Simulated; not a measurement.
# Si2Br: one candidate of a structure search, part 2 of 3

The task: take a trial cell of Si2Br to zero force and stress.

DFT PBE, scalar-relativistic, plane waves, PAW. Earlier steps stand in the parts before.

## 3. A loose first relaxation

File input.yaml:

```yaml
crystal:
  lattice:
    - [-3.610456, 3.610456, 3.13049924]
    - [3.610456, -3.610456, 3.13049924]
    - [3.610456, 3.610456, -3.13049924]
  atoms:
    - { symbol: Si, position: [0.67039999, 0.17039999, 0.84079999] }
    - { symbol: Si, position: [0.17039999, 0.32960001, 0.5] }
    - { symbol: Si, position: [0.32960001, 0.82960001, 0.15920001] }
    - { symbol: Si, position: [0.82960001, 0.67039999, 0.5] }
    - { symbol: Br, position: [0.25, 0.25, 0.0] }
    - { symbol: Br, position: [0.75, 0.75, 0.0] }
basis:
  ecutwfc: 420
kpoints:
  mp_grid: { grid: [4, 4, 4] }
hamiltonian:
  xc: pbe
scf:
  occupations: { method: gaussian, width: 0.1 }
  lower_state_search: "off"
output:
  forces: true
  stress: true
  eigenvalues: true
relax:
  adjacent_minimum: "off"
  f_tol: 0.04
  max_steps: 70
  cell: { stress_tol: 0.4 }
```

The run is started by

```sh
$ dft run input.yaml --threads 1 --pin off --max-ram 2560MiB --backend cpu --events-out ev --progress --plain --runs-dir out
```

Standard output:

```text
Warning: RAYON_NUM_THREADS=1 ignored (pool sized by the plan → 1); use --threads N
Engine: dft, x86_64-unknown-linux-gnu
Pseudopotentials: kind: paw
Pseudopotential: Si, paw, valence charge 4, recommended cutoff 420 eV (normal), Si.paw
Pseudopotential: Br, paw, valence charge 7, recommended cutoff 420 eV (normal), Br.paw
Functional definition: PBE
  parameter kappa = 0.804
  parameter beta = 0.06672455060314922
  exchange = pbe_x(kappa = kappa, mu = beta*pi^2/3)
  correlation = pbe_c(beta = beta)
Crystal: 6 atoms, lattice volume = 163.229 Å³
Basis set: ecut = 420 eV, 3131 PW (Γ), exchange–correlation on 90×90×90 points (8 copies of the dense FFT grid, shifted against one another)
Bands: 21, of which v1, the nominal top of the filled ones, is band 15 counted from 1 (14 counted from 0)
Symmetry: 16 space group operations
Space group: I4/mcm (ITA 140), of the structure as read, at distance tolerance 5.5e-5 Å
k-points: 13 of 64
Non-local potential: Si, projectors of the file, l = 0: 2, l = 1: 2, l = 2: 2
Non-local potential: Br, projectors of the file, l = 0: 2, l = 1: 2, l = 2: 2
PAW form: soft (Blöchl's): semilocal exchange-correlation on the pseudo side does not see the compensation charge
PAW one-centre angular grid: Si, 110 points (default); XC on 64 Gauss nodes
PAW one-centre angular grid: Br, 110 points (default); XC on 64 Gauss nodes
Initial density: superposition of atomic densities (neutral atoms: chi_scale 0, normalization atom), corrected by the library's trained network
Initial wavefunctions: pseudopotential atomic-orbital guess
Functional: x = pbe(κ = 0.804, μ = 0.2195149727645171), c = pbe(β = 0.06672455060314922)
SCF iter   1: F=—  HF=-8102.009624 eV  |F-HF|=—  |Δ(HF+E_count)|=         —  Δρ=3.73e-3  dr2=6.61e-2  ethr=1.77e-3  ⟨swp⟩=8.7  Hψ=1554  notcnv=0
preconditioner: auto → Kerker (q_TF=auto, 2.057 Å⁻¹)  [metal: Δε(μ)=0.021 eV  Ē_g=5.462 eV  σ=0.100 eV  W_gap=0.12  n_scr=18 (ndim 8)  ℏωp=14.8 eV  f_vac=0.000  D(μ)=3.46/eV (n_scr^D=16)]
SCF iter   2: F=—  HF=-8101.999563 eV  |F-HF|=—  |Δ(HF+E_count)|=   1.01e-2  Δρ=2.30e-3  dr2=2.71e-2  ethr=2.20e-4  ⟨swp⟩=1.5  Hψ=395  notcnv=0
SCF iter   3: F=—  HF=-8101.992773 eV  |F-HF|=—  |Δ(HF+E_count)|=   6.79e-3  Δρ=4.90e-4  dr2=7.76e-4  ethr=9.05e-5  ⟨swp⟩=2.5  Hψ=440  notcnv=0
SCF iter   4: F=—  HF=-8101.992788 eV  |F-HF|=—  |Δ(HF+E_count)|=   1.45e-5  Δρ=1.86e-4  dr2=8.50e-5  ethr=2.59e-6  ⟨swp⟩=2.4  Hψ=442  notcnv=0
SCF iter   5: F=—  HF=-8101.992858 eV  |F-HF|=—  |Δ(HF+E_count)|=   7.03e-5  Δρ=2.94e-5  dr2=1.88e-6  ethr=2.83e-7  ⟨swp⟩=2.5  Hψ=452  notcnv=0
SCF iter   6: F=-8101.992859 eV  HF=-8101.992859 eV  |F-HF|=1.98e-8  |Δ(HF+E_count)|=   1.01e-6  Δρ=5.89e-6  dr2=7.36e-8  ethr=3.33e-10  ⟨swp⟩=8.0  Hψ=1730  notcnv=0
SCF 1 converged in 6 iterations: F = -8101.992859 eV  dr2 = 7.36e-8
relax step   1: F+E_penalty+E_count = -8101.99285896 eV  Δ(F+E_penalty+E_count) = +0.000e0 eV  max|allowed force component| = 1.349e-1 eV/Å  Δτ_max = 0.0000 Å  P = -5.317 GPa  Ω = 163.229 Å³  (6 SCF iters, dr2 threshold 1.00e-7 eV, accepted)
Crystal: 6 atoms, lattice volume = 147.759 Å³
Basis set: ecut = 420 eV, 2895 PW (Γ), exchange–correlation on 90×90×90 points (8 copies of the dense FFT grid, shifted against one another)
Initial density: handed on by an earlier stage of this run
Initial wavefunctions: those handed on with the density
iter 1 solved again at ethr=3.93e-4 eV; its pass at ethr=3.10e-3 eV (dr2=1.18e-1 eV) is discarded
SCF iter   1: F=—  HF=-8102.767594 eV  |F-HF|=—  |Δ(HF+E_count)|=         —  Δρ=5.22e-3  dr2=1.18e-1  ethr=3.93e-4  ⟨swp⟩=1.0  Hψ=1867  notcnv=0
preconditioner: auto → Kerker (q_TF=auto, 2.092 Å⁻¹)  [metal: Δε(μ)=0.096 eV  Ē_g=7.287 eV  σ=0.100 eV  W_gap=0.49  n_scr=18 (ndim 8)  ℏωp=16.7 eV  f_vac=0.000  D(μ)=2.00/eV (n_scr^D=12)]
SCF iter   2: F=—  HF=-8102.743584 eV  |F-HF|=—  |Δ(HF+E_count)|=   2.40e-2  Δρ=2.50e-3  dr2=2.82e-2  ethr=3.93e-4  ⟨swp⟩=1.5  Hψ=299  notcnv=0
preconditioner: auto → Resta (q_TF=auto, 2.092 Å⁻¹)  ε∞=6.2  [insulator: Δε(μ)=0.102 eV  Ē_g=7.319 eV  σ=0.100 eV  W_gap=0.52  n_scr=18 (ndim 8)  ℏωp=16.7 eV  f_vac=0.000  D(μ)=1.89/eV (n_scr^D=12)  ε∞_Penn≈6.2]
SCF iter   3: F=—  HF=-8102.736096 eV  |F-HF|=—  |Δ(HF+E_count)|=   7.49e-3  Δρ=7.01e-4  dr2=1.44e-3  ethr=9.40e-5  ⟨swp⟩=2.5  Hψ=422  notcnv=0
SCF iter   4: F=—  HF=-8102.735877 eV  |F-HF|=—  |Δ(HF+E_count)|=   2.19e-4  Δρ=1.28e-4  dr2=2.56e-5  ethr=4.79e-6  ⟨swp⟩=2.4  Hψ=492  notcnv=0
SCF iter   5: F=—  HF=-8102.735934 eV  |F-HF|=—  |Δ(HF+E_count)|=   5.69e-5  Δρ=1.53e-5  dr2=8.65e-7  ethr=8.52e-8  ⟨swp⟩=2.2  Hψ=453  notcnv=0
SCF iter   6: F=-8102.735934 eV  HF=-8102.735934 eV  |F-HF|=8.22e-9  |Δ(HF+E_count)|=   4.53e-9  Δρ=3.06e-6  dr2=1.46e-8  ethr=2.00e-9  ⟨swp⟩=7.5  Hψ=1420  notcnv=0
SCF 2 converged in 6 iterations: F = -8102.735934 eV  dr2 = 1.46e-8
relax step   2: F+E_penalty+E_count = -8102.73593364 eV  Δ(F+E_penalty+E_count) = -7.431e-1 eV  max|allowed force component| = 2.923e-1 eV/Å  Δτ_max = 0.0609 Å  P = -3.770 GPa  Ω = 147.759 Å³  energy of the carried Pulay correction = +1.100e-3 eV  (6 SCF iters, dr2 threshold 6.00e-7 eV, accepted)
Crystal: 6 atoms, lattice volume = 134.717 Å³
Basis set: ecut = 420 eV, 2667 PW (Γ), exchange–correlation on 90×90×90 points (8 copies of the dense FFT grid, shifted against one another)
iter 1 solved again at ethr=7.66e-4 eV; its pass at ethr=3.10e-3 eV (dr2=2.30e-1 eV) is discarded
SCF iter   1: F=—  HF=-8103.711932 eV  |F-HF|=—  |Δ(HF+E_count)|=         —  Δρ=8.14e-3  dr2=2.30e-1  ethr=7.66e-4  ⟨swp⟩=1.0  Hψ=1949  notcnv=0
preconditioner: auto → Kerker (q_TF=auto, 2.124 Å⁻¹)  [metal: Δε(μ)=0.022 eV  Ē_g=7.644 eV  σ=0.100 eV  W_gap=0.12  n_scr=18 (ndim 8)  ℏωp=17.5 eV  f_vac=0.000  D(μ)=3.88/eV (n_scr^D=18)]
SCF iter   2: F=—  HF=-8103.669028 eV  |F-HF|=—  |Δ(HF+E_count)|=   4.29e-2  Δρ=4.45e-3  dr2=6.54e-2  ethr=7.65e-4  ⟨swp⟩=1.0  Hψ=273  notcnv=0
SCF iter   3: F=—  HF=-8103.652090 eV  |F-HF|=—  |Δ(HF+E_count)|=   1.69e-2  Δρ=1.01e-3  dr2=2.92e-3  ethr=2.18e-4  ⟨swp⟩=2.5  Hψ=427  notcnv=0  defer=1
SCF iter   4: F=—  HF=-8103.651590 eV  |F-HF|=—  |Δ(HF+E_count)|=   5.00e-4  Δρ=2.42e-4  dr2=8.84e-5  ethr=9.73e-6  ⟨swp⟩=2.3  Hψ=473  notcnv=0  defer=1
SCF iter   5: F=—  HF=-8103.651652 eV  |F-HF|=—  |Δ(HF+E_count)|=   6.14e-5  Δρ=2.86e-5  dr2=1.66e-6  ethr=2.95e-7  ⟨swp⟩=2.5  Hψ=462  notcnv=0  defer=1
SCF iter   6: F=-8103.651652 eV  HF=-8103.651652 eV  |F-HF|=1.91e-8  |Δ(HF+E_count)|=   3.20e-7  Δρ=6.09e-6  dr2=4.94e-8  ethr=2.00e-9  ⟨swp⟩=8.5  Hψ=1521  notcnv=0
SCF 3 converged in 6 iterations: F = -8103.651652 eV  dr2 = 4.94e-8
relax step   3: F+E_penalty+E_count = -8103.65165198 eV  Δ(F+E_penalty+E_count) = -9.157e-1 eV  max|allowed force component| = 6.684e-1 eV/Å  Δτ_max = 0.1482 Å  P = -1.641 GPa  Ω = 134.717 Å³  energy of the carried Pulay correction = +2.117e-3 eV  (6 SCF iters, dr2 threshold 6.00e-7 eV, accepted)
[... from here on, the SCF cycles and remarks between the steps are left out ...]
relax step   4: F+E_penalty+E_count = -8104.22607001 eV  Δ(F+E_penalty+E_count) = -5.744e-1 eV  max|allowed force component| = 2.638e-1 eV/Å  Δτ_max = 0.1968 Å  P = +2.943 GPa  Ω = 125.082 Å³  energy of the carried Pulay correction = +2.927e-3 eV  (6 SCF iters, dr2 threshold 6.00e-7 eV, accepted)
relax step   5: F+E_penalty+E_count = -8104.31335841 eV  Δ(F+E_penalty+E_count) = -8.729e-2 eV  max|allowed force component| = 2.235e-1 eV/Å  Δτ_max = 0.0530 Å  P = -0.297 GPa  Ω = 132.501 Å³  energy of the carried Pulay correction = +2.298e-3 eV  (6 SCF iters, dr2 threshold 6.00e-7 eV, accepted)
relax step   6: F+E_penalty+E_count = -8104.37435983 eV  Δ(F+E_penalty+E_count) = -6.100e-2 eV  max|allowed force component| = 4.994e-2 eV/Å  Δτ_max = 0.0170 Å  P = -0.414 GPa  Ω = 134.798 Å³  energy of the carried Pulay correction = +2.110e-3 eV  (5 SCF iters, dr2 threshold 6.00e-7 eV, accepted)
relax step   7: F+E_penalty+E_count = -8104.44995186 eV  Δ(F+E_penalty+E_count) = -7.559e-2 eV  max|allowed force component| = 1.026e-1 eV/Å  Δτ_max = 0.0348 Å  P = +0.418 GPa  Ω = 132.789 Å³  energy of the carried Pulay correction = +2.275e-3 eV  (5 SCF iters, dr2 threshold 6.00e-7 eV, accepted)
relax step   8: F+E_penalty+E_count = -8104.54985206 eV  Δ(F+E_penalty+E_count) = -9.990e-2 eV  max|allowed force component| = 1.086e-1 eV/Å  Δτ_max = 0.0309 Å  P = +0.286 GPa  Ω = 133.016 Å³  energy of the carried Pulay correction = +2.256e-3 eV  (5 SCF iters, dr2 threshold 6.00e-7 eV, accepted)
relax step   9: F+E_penalty+E_count = -8104.70685310 eV  Δ(F+E_penalty+E_count) = -1.570e-1 eV  max|allowed force component| = 9.270e-2 eV/Å  Δτ_max = 0.0414 Å  P = +0.092 GPa  Ω = 132.260 Å³  energy of the carried Pulay correction = +2.318e-3 eV  (6 SCF iters, dr2 threshold 6.00e-7 eV, accepted)
relax step  10: F+E_penalty+E_count = -8104.92489645 eV  Δ(F+E_penalty+E_count) = -2.180e-1 eV  max|allowed force component| = 1.340e-1 eV/Å  Δτ_max = 0.0333 Å  P = +0.237 GPa  Ω = 130.357 Å³  energy of the carried Pulay correction = +2.477e-3 eV  (5 SCF iters, dr2 threshold 6.00e-7 eV, accepted)
relax step  11: F+E_penalty+E_count = -8105.16370201 eV  Δ(F+E_penalty+E_count) = -2.388e-1 eV  max|allowed force component| = 1.121e-1 eV/Å  Δτ_max = 0.0427 Å  P = +0.968 GPa  Ω = 126.683 Å³  energy of the carried Pulay correction = +2.789e-3 eV  (6 SCF iters, dr2 threshold 6.00e-7 eV, accepted)
relax step  12: F+E_penalty+E_count = -8105.37168811 eV  Δ(F+E_penalty+E_count) = -2.080e-1 eV  max|allowed force component| = 2.981e-1 eV/Å  Δτ_max = 0.0372 Å  P = +1.182 GPa  Ω = 124.936 Å³  energy of the carried Pulay correction = +2.940e-3 eV  (6 SCF iters, dr2 threshold 6.00e-7 eV, accepted)
relax step  13: F+E_penalty+E_count = -8105.61006841 eV  Δ(F+E_penalty+E_count) = -2.384e-1 eV  max|allowed force component| = 3.839e-1 eV/Å  Δτ_max = 0.0539 Å  P = +1.661 GPa  Ω = 122.469 Å³  energy of the carried Pulay correction = +3.156e-3 eV  (6 SCF iters, dr2 threshold 6.00e-7 eV, accepted)
relax step  14: F+E_penalty+E_count = -8105.78116391 eV  Δ(F+E_penalty+E_count) = -1.711e-1 eV  max|allowed force component| = 2.870e-1 eV/Å  Δτ_max = 0.0805 Å  P = +0.692 GPa  Ω = 122.370 Å³  energy of the carried Pulay correction = +3.165e-3 eV  (5 SCF iters, dr2 threshold 6.00e-7 eV, accepted)
relax step  15: F+E_penalty+E_count = -8105.94963764 eV  Δ(F+E_penalty+E_count) = -1.685e-1 eV  max|allowed force component| = 3.959e-1 eV/Å  Δτ_max = 0.1106 Å  P = +1.502 GPa  Ω = 119.771 Å³  energy of the carried Pulay correction = +3.397e-3 eV  (6 SCF iters, dr2 threshold 6.00e-7 eV, accepted)
relax step  16: F+E_penalty+E_count = -8106.19646259 eV  Δ(F+E_penalty+E_count) = -2.468e-1 eV  max|allowed force component| = 3.805e-1 eV/Å  Δτ_max = 0.1616 Å  P = -1.805 GPa  Ω = 126.039 Å³  energy of the carried Pulay correction = +2.844e-3 eV  (6 SCF iters, dr2 threshold 6.00e-7 eV, accepted)
relax step  17: F+E_penalty+E_count = -8106.43294157 eV  Δ(F+E_penalty+E_count) = -2.365e-1 eV  max|allowed force component| = 2.491e-1 eV/Å  Δτ_max = 0.1954 Å  P = +1.139 GPa  Ω = 120.989 Å³  energy of the carried Pulay correction = +3.288e-3 eV  (6 SCF iters, dr2 threshold 6.00e-7 eV, accepted)
relax step  18: F+E_penalty+E_count = -8106.59740299 eV  Δ(F+E_penalty+E_count) = -1.645e-1 eV  max|allowed force component| = 1.240e-1 eV/Å  Δτ_max = 0.1950 Å  P = -0.278 GPa  Ω = 124.400 Å³  energy of the carried Pulay correction = +2.986e-3 eV  (6 SCF iters, dr2 threshold 6.00e-7 eV, accepted)
relax step  19: F+E_penalty+E_count = -8106.61802718 eV  Δ(F+E_penalty+E_count) = -2.062e-2 eV  max|allowed force component| = 2.018e-2 eV/Å  Δτ_max = 0.1911 Å  P = -1.395 GPa  Ω = 126.453 Å³  energy of the carried Pulay correction = +2.808e-3 eV  (6 SCF iters, dr2 threshold 6.00e-7 eV, accepted)
relax step  20: F+E_penalty+E_count = -8106.64358735 eV  Δ(F+E_penalty+E_count) = -2.556e-2 eV  max|allowed force component| = 1.969e-3 eV/Å  Δτ_max = 0.0230 Å  P = -0.103 GPa  Ω = 124.228 Å³  energy of the carried Pulay correction = +3.002e-3 eV  (6 SCF iters, dr2 threshold 6.00e-7 eV, accepted)
relax step  21: F+E_penalty+E_count = -8107.21343239 eV  Δ(F+E_penalty+E_count) = -5.698e-1 eV  max|allowed force component| = 1.973e-3 eV/Å  Δτ_max = 0.0000 Å  P = +2.410 GPa  Ω = 124.228 Å³  stress off target by 7.28e0 GPa  SCF on the basis re-selected at this cell (its energy is not comparable with the rows above)  (6 SCF iters)
relax step  22: F+E_penalty+E_count = -8107.32916529 eV  Δ(F+E_penalty+E_count) = -1.157e-1 eV  max|allowed force component| = 4.139e-4 eV/Å  Δτ_max = 0.0021 Å  P = +0.748 GPa  Ω = 128.100 Å³  energy of the carried Pulay correction = -3.747e-4 eV  (6 SCF iters, dr2 threshold 6.00e-7 eV, accepted)
relax step  23: F+E_penalty+E_count = -8107.34505162 eV  Δ(F+E_penalty+E_count) = -1.589e-2 eV  max|allowed force component| = 2.088e-4 eV/Å  Δτ_max = 0.0003 Å  P = -0.499 GPa  Ω = 131.831 Å³  energy of the carried Pulay correction = -7.253e-4 eV  (6 SCF iters, dr2 threshold 6.00e-7 eV, accepted)
relax step  24: F+E_penalty+E_count = -8107.34707188 eV  Δ(F+E_penalty+E_count) = -2.020e-3 eV  max|allowed force component| = 1.771e-4 eV/Å  Δτ_max = 0.0000 Å  P = +0.002 GPa  Ω = 130.577 Å³  energy of the carried Pulay correction = -6.083e-4 eV  (5 SCF iters, dr2 threshold 6.00e-7 eV, accepted)
iter 1 solved again at ethr=5.14e-7 eV; its pass at ethr=3.10e-3 eV (dr2=1.54e-4 eV) is discarded
SCF iter   1: F=—  HF=-8107.347904 eV  |F-HF|=—  |Δ(HF+E_count)|=         —  Δρ=3.45e-5  dr2=3.98e-7  ethr=5.14e-7  ⟨swp⟩=3.6  Hψ=2536  notcnv=0
preconditioner: auto → Kerker (q_TF=auto, 2.135 Å⁻¹)  [metal: Δε(μ)=0.039 eV  Ē_g=7.959 eV  σ=0.100 eV  W_gap=0.21  n_scr=14 (ndim 8)  ℏωp=17.8 eV  f_vac=0.000  D(μ)=3.90/eV (n_scr^D=30)]
SCF iter   2: F=—  HF=-8107.347907 eV  |F-HF|=—  |Δ(HF+E_count)|=   3.30e-6  Δρ=1.93e-5  dr2=1.90e-7  ethr=1.33e-9  ⟨swp⟩=2.9  Hψ=587  notcnv=0
SCF iter   3: F=—  HF=-8107.347908 eV  |F-HF|=—  |Δ(HF+E_count)|=   1.31e-6  Δρ=3.88e-6  dr2=2.13e-8  ethr=6.32e-10  ⟨swp⟩=2.0  Hψ=470  notcnv=0
SCF iter   4: F=—  HF=-8107.347908 eV  |F-HF|=—  |Δ(HF+E_count)|=   5.07e-8  Δρ=1.19e-6  dr2=4.18e-9  ethr=7.11e-11  ⟨swp⟩=2.2  Hψ=435  notcnv=0
SCF iter   5: F=-8107.347908 eV  HF=-8107.347908 eV  |F-HF|=2.84e-10  |Δ(HF+E_count)|=   5.88e-9  Δρ=5.81e-7  dr2=4.92e-10  ethr=1.28e-11  ⟨swp⟩=6.2  Hψ=1181  notcnv=0
SCF 25 converged in 5 iterations: F = -8107.347908 eV  dr2 = 4.92e-10
relax step  25: F+E_penalty+E_count = -8107.34790831 eV  Δ(F+E_penalty+E_count) = -8.364e-4 eV  max|allowed force component| = 1.771e-4 eV/Å  Δτ_max = 0.0000 Å  P = +0.009 GPa  Ω = 130.577 Å³  stress off target by 3.32e-2 GPa  SCF on the basis re-selected at this cell (its energy is not comparable with the rows above)  (5 SCF iters)
basis re-selected at this cell: Δ(F+E_penalty+E_count) = -8.364e-4 eV, ΔP = +0.007 GPa vs the last step (what re-selecting the basis moved, of the pressure what is left beyond the Pulay correction that the steps carried, after the strain that the cell walked since its last selection, with what the two solves' SCF thresholds leave and, on support functions, any second-order correction that the steps lacked; it is no measure of the basis error at this ecutwfc). This SCF's stress stands 3.32e-2 GPa from its target on what of the cell is left free (relax.cell.stress_tol is 4.00e-1 GPa) and its largest allowed force component is 1.77e-4 eV/Å (relax.f_tol is 4.00e-2 eV/Å): within both
SCF converged after 5 iterations
Free energy (F): -8107.347908 eV
Harris-Foulkes:  -8107.347908 eV  (|F-HF|=2.84e-10)
Internal energy: -8107.328396 eV  (E = F + TS)
E sigma→0 (E₀):  -8107.338152 eV
Entropy (-TS):   -0.019512 eV (-3.252 meV/atom)
Fermi energy:    6.348396 eV
--- Per-component energies (eV) ---
  E_band       = 12.966690
  E_kinetic    = 419.612430
  E_local      = -452.053844  (includes V_loc(G=0)·N_el)
  E_nonlocal   = 244.005709
  E_hartree    = 111.029260
  E_xc         = -746.217035
  E_vxc        = -389.471449  (∫ρ·V_xc dr)
  E_paw        = -6542.289908  (= ΣΔE_a)
  E_vpaw       = -31.184619  (= ΣTr[D̂ρ^β])
  E_aug_tail   = 0.000029  (compensation charges beyond the density's cutoff)
  E_ewald      = -1141.415038
  E_smearing   = -0.019512  (= −TS)
  E_closure    = 0.000000  (closes the sum)
  Σ components = -8107.347908   (vs F -8107.347908, Δ=0.00e0)
--- Forces (eV/Å), atoms counted from 1 ---
  atom   1  Si    -0.00017713    -0.00017713     0.00000000
  atom   2  Si     0.00017713    -0.00017713     0.00000000
  atom   3  Si     0.00017713     0.00017713     0.00000000
  atom   4  Si    -0.00017713     0.00017713     0.00000000
  atom   5  Br     0.00000000     0.00000000     0.00000000
  atom   6  Br    -0.00000000     0.00000000     0.00000000
  max |Σ_I F_I| component: 5.42e-20 eV/Å
--- Stress (GPa, compression-positive) ---
       -0.003405       0.000000       0.000000
        0.000000      -0.003405      -0.000000
        0.000000       0.000000       0.033214
  P = ⅓ Tr σ = 0.0088 GPa (0.088 kbar)
--- Band table (eV; the first three rows and the last of 13) ---
  k-point 0: bands = ["-9.3945", "-8.4876", "-4.6077", "-0.1625", "-0.1625", "-0.1009", "0.3203", "1.1892", "1.8601", "1.8601", "3.6283", "3.6283", "5.4811", "5.8344", "5.8849", "5.8849", "8.0336", "8.6687", "8.9431", "9.1927", "9.1927"]
  k-point 1: bands = ["-9.1715", "-8.6712", "-4.0261", "-2.1685", "-1.6496", "0.6835", "0.8158", "1.4767", "2.9554", "2.9752", "3.7692", "3.9553", "4.0061", "5.4502", "6.2492", "6.9717", "7.7045", "7.7663", "8.3583", "9.5669", "10.7056"]
  k-point 2: bands = ["-8.9234", "-8.8404", "-2.8603", "-2.5770", "-2.3217", "-1.9477", "1.1569", "1.5526", "2.5192", "4.3223", "4.4579", "4.7091", "5.3747", "6.4886", "7.2569", "7.4106", "7.4621", "7.9510", "8.0570", "9.4412", "9.4962"]
  k-point 12: bands = ["-9.2235", "-8.5295", "-5.4160", "-0.6311", "-0.6311", "1.1284", "1.3330", "2.6259", "3.3667", "3.3667", "3.4304", "4.0575", "4.3619", "4.3619", "4.7382", "4.7382", "6.0223", "6.7326", "6.7326", "9.4072", "10.0104"]
--- Relaxed structure (23 steps of the walk, 23 accepted, 2 SCFs on fresh bases) ---
  F+E_penalty+E_count = -8107.34790831 eV   max|allowed force component| = 1.771e-4 eV/Å   (the final SCF, on the basis selected at the relaxed cell)
  cell:  # Å, volume = 130.5766 Å³
    - [-2.5036143524348287, 2.5036143524348287, 5.207995192694086]
    - [2.5036143524348287, -2.5036143524348287, 5.207995192694086]
    - [2.5036143524348287, 2.5036143524348287, -5.207995192694086]
  atoms:
    - { symbol: Si, position: [0.750020747852135, 0.25002074785213513, 1.00004149570427] }
    - { symbol: Si, position: [0.2500207478521351, 0.24997925214786515, 0.5000000000000002] }
    - { symbol: Si, position: [0.24997925214786487, 0.7499792521478652, -4.149570426992266e-5] }
    - { symbol: Si, position: [0.7499792521478654, 0.750020747852135, 0.5000000000000002] }
    - { symbol: Br, position: [0.25, 0.25, 2.20161650532512e-18] }
    - { symbol: Br, position: [0.7500000000000002, 0.7500000000000002, 2.2016165053251192e-18] }
```

It took 37 s on 1 thread of Intel Xeon 6975P-C (Granite Rapids), shared host; peak memory 0.43 GiB.

Step by step:

| step | energy from step 1 (eV/cell) | largest force component (eV/Å) | pressure (GPa) | volume (Å³) |
| --- | --- | --- | --- | --- |
| 1 | 0.0000 | 0.1349 | -5.32 | 163.23 |
| 2 | -0.7431 | 0.2923 | -3.77 | 147.76 |
| 3 | -1.6588 | 0.6684 | -1.64 | 134.72 |
| 4 | -2.2332 | 0.2638 | 2.94 | 125.08 |
| 5 | -2.3205 | 0.2235 | -0.30 | 132.50 |
| 6 | -2.3815 | 0.0499 | -0.41 | 134.80 |
| 7 | -2.4571 | 0.1026 | 0.42 | 132.79 |
| 8 | -2.5570 | 0.1086 | 0.29 | 133.02 |
| 9 | -2.7140 | 0.0927 | 0.09 | 132.26 |
| 10 | -2.9320 | 0.1340 | 0.24 | 130.36 |
| 11 | -3.1708 | 0.1121 | 0.97 | 126.68 |
| 12 | -3.3788 | 0.2981 | 1.18 | 124.94 |
| 13 | -3.6172 | 0.3839 | 1.66 | 122.47 |
| 14 | -3.7883 | 0.2870 | 0.69 | 122.37 |
| 15 | -3.9568 | 0.3959 | 1.50 | 119.77 |
| 16 | -4.2036 | 0.3805 | -1.80 | 126.04 |
| 17 | -4.4401 | 0.2491 | 1.14 | 120.99 |
| 18 | -4.6045 | 0.1240 | -0.28 | 124.40 |
| 19 | -4.6252 | 0.0202 | -1.40 | 126.45 |
| 20 | -4.6507 | 0.0020 | -0.10 | 124.23 |
| 21 | -5.2206 | 0.0020 | 2.41 | 124.23 |
| 22 | -5.3363 | 0.0004 | 0.75 | 128.10 |
| 23 | -5.3522 | 0.0002 | -0.50 | 131.83 |
| 24 | -5.3542 | 0.0002 | 0.00 | 130.58 |
| 25 | -5.3550 | 0.0002 | 0.01 | 130.58 |

Step 1 is the start. Steps 21, 25 each repeat the geometry before them on a plane-wave basis chosen anew, so the energy can jump there without any move.

Lengths and angles in the start's conventional setting:

|  | before | after | change |
| --- | --- | --- | --- |
| a (Å) | 7.221 | 5.007 | -30.7 % |
| b (Å) | 7.221 | 5.007 | -30.7 % |
| c (Å) | 6.261 | 10.416 | +66.4 % |
| volume (Å³/atom) | 27.20 | 21.76 | -20.0 % |
| shortest distance (Å) | 3.103 | 2.504 | -19.3 % |
| space group (0.01 Å) | I4/mcm | P4/mmm | changed |

[end of part 2 of 3]
